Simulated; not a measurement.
# SrMo2: a trial structure relaxed, part 2 of 2

Aim: relax SrMo2 from this start, ZrH2 type (I4/mmm, No. 139), and see where it ends.

DFT PBE, scalar-relativistic, plane waves, PAW. The steps go on from the part before.

## Step 4: The relaxation


Contents of input.yaml:

```yaml
crystal:
  lattice:
    - [-3.2204720839, 3.2204720839, 2.2413659219]
    - [3.2204720839, -3.2204720839, 2.2413659219]
    - [3.2204720839, 3.2204720839, -2.2413659219]
  atoms:
    - { symbol: Sr, position: [0.0, 0.0, 0.0] }
    - { symbol: Mo, position: [0.75, 0.25, 0.5] }
    - { symbol: Mo, position: [0.25, 0.75, 0.5] }
basis:
  ecutwfc: 420
kpoints:
  mp_grid: { grid: [12, 12, 12] }
hamiltonian:
  xc: pbe
scf:
  occupations: { method: gaussian, width: 0.1 }
output:
  forces: true
  stress: true
  eigenvalues: true
relax:
  adjacent_minimum: "off"
  f_tol: 0.01
  max_steps: 80
  cell: { stress_tol: 0.05 }
```

Launch:

```bash
$ dft run input.yaml --threads 1 --pin off --max-ram 2560MiB --backend cpu --events-out ev --progress --plain --runs-dir out
```

Standard output, cut to the lines that bear on the results:

```text
Warning: RAYON_NUM_THREADS=1 ignored (pool sized by the plan → 1); use --threads N
[...]
Pseudopotentials: kind: paw
Pseudopotential: Sr, paw, valence charge 10, recommended cutoff 420 eV (normal), Sr.paw
Pseudopotential: Mo, paw, valence charge 14, recommended cutoff 420 eV (normal), Mo.paw
Functional definition: PBE
[...]
Crystal: 3 atoms, lattice volume = 92.985 Å³
Basis set: ecut = 420 eV, 1855 PW (Γ), exchange–correlation on 72×72×72 points (8 copies of the dense FFT grid, shifted against one another)
Bands: 23, of which v1, the nominal top of the filled ones, is band 19 counted from 1 (18 counted from 0)
Symmetry: 16 space group operations
Space group: I4/mmm (ITA 139), of the structure as read, at distance tolerance 4.5e-5 Å
k-points: 163 of 1728
[...]
SCF iter   1: F=—  HF=-13450.814286 eV  |F-HF|=—  |Δ(HF+E_count)|=         —  Δρ=1.08e-2  dr2=2.35e-1  ethr=1.77e-3  ⟨swp⟩=6.6  Hψ=40205  notcnv=0
[...]
  atom   3  Mo    -0.00000000     0.00000000     0.00000000
[...]
--- Stress (GPa, compression-positive) ---
       -0.004760      -0.000000       0.000000
       -0.000000      -0.004760       0.000000
        0.000000      -0.000000       0.023598
  P = ⅓ Tr σ = 0.0047 GPa (0.047 kbar)
--- Band table (eV; the first three rows and the last of 163) ---
[... band rows left out ...]
[...]
--- Relaxed structure (3 steps of the walk, 3 accepted, 1 SCFs on fresh bases) ---
  F+E_penalty+E_count = -13450.79589867 eV   max|allowed force component| = 2.891e-18 eV/Å   (the final SCF, on the basis selected at the relaxed cell)
  cell:  # Å, volume = 92.4257 Å³
    - [-3.1936034628503798, 3.1936034628503798, 2.2655342246300236]
    - [3.1936034628503798, -3.1936034628503798, 2.2655342246300236]
    - [3.1936034628503798, 3.1936034628503798, -2.2655342246300236]
  atoms:
    - { symbol: Sr, position: [1.0783015557806343e-35, -3.817258193348311e-36, 1.530108689121008e-35] }
    - { symbol: Mo, position: [0.75, 0.24999999999999997, 0.4999999999999999] }
    - { symbol: Mo, position: [0.24999999999999997, 0.75, 0.4999999999999999] }
```

It took 40 s on 1 thread of Intel Xeon 6975P-C (Granite Rapids), shared host; peak memory 0.64 GiB.

Step by step:

| step | energy from step 1 (eV/cell) | largest force component (eV/Å) | pressure (GPa) | volume (Å³) |
| --- | --- | --- | --- | --- |
| 1 | 0.0000 | 0.0000 | 0.80 | 92.98 |
| 2 | -0.0106 | 0.0000 | -0.15 | 93.12 |
| 3 | -0.0113 | 0.0000 | 0.00 | 92.43 |
| 4 | -0.0112 | 0.0000 | 0.00 | 92.43 |

Step 1 is the start. Step 4 repeats the geometry before it on a plane-wave basis chosen anew for that cell, so its energy need not be comparable with the rows above.

Lengths and angles in the start's conventional setting:

|  | before | after | change |
| --- | --- | --- | --- |
| a (Å) | 6.441 | 6.387 | -0.8 % |
| b (Å) | 6.441 | 6.387 | -0.8 % |
| c (Å) | 4.483 | 4.531 | +1.1 % |
| volume (Å³/atom) | 30.99 | 30.81 | -0.6 % |
| shortest distance (Å) | 2.241 | 2.266 | +1.1 % |
| space group (0.01 Å) | I4/mmm | I4/mmm | same |

Forces and stress were held to the start's 16 operations: a distortion of lower symmetry was not tested.

## Step 5: Results

This closing draws on all 2 parts. Changes of volume or cell count from the first structure of part 1.

Formation energies count from the elements, computed with the same settings in runs not shown here.

```
                          quantity                                                                      value
               cell (conventional)  a = 6.387 Å, b = 6.387 Å, c = 4.531 Å, α = 90.00°, β = 90.00°, γ = 90.00°
                       space group                                                           I4/mmm (No. 139)
                            volume                                                              30.81 Å³/atom
                   gap on the mesh                                                               none (metal)
formation energy from the elements                                                             +1.828 eV/atom
```

What this shows: The space group stayed I4/mmm, and from the first guess the volume went from 20.08 to 30.81 Å³/atom. The formation energy of +1.83 eV/atom is positive, so the elements lie lower than this structure; another structure of the compound can lie lower.
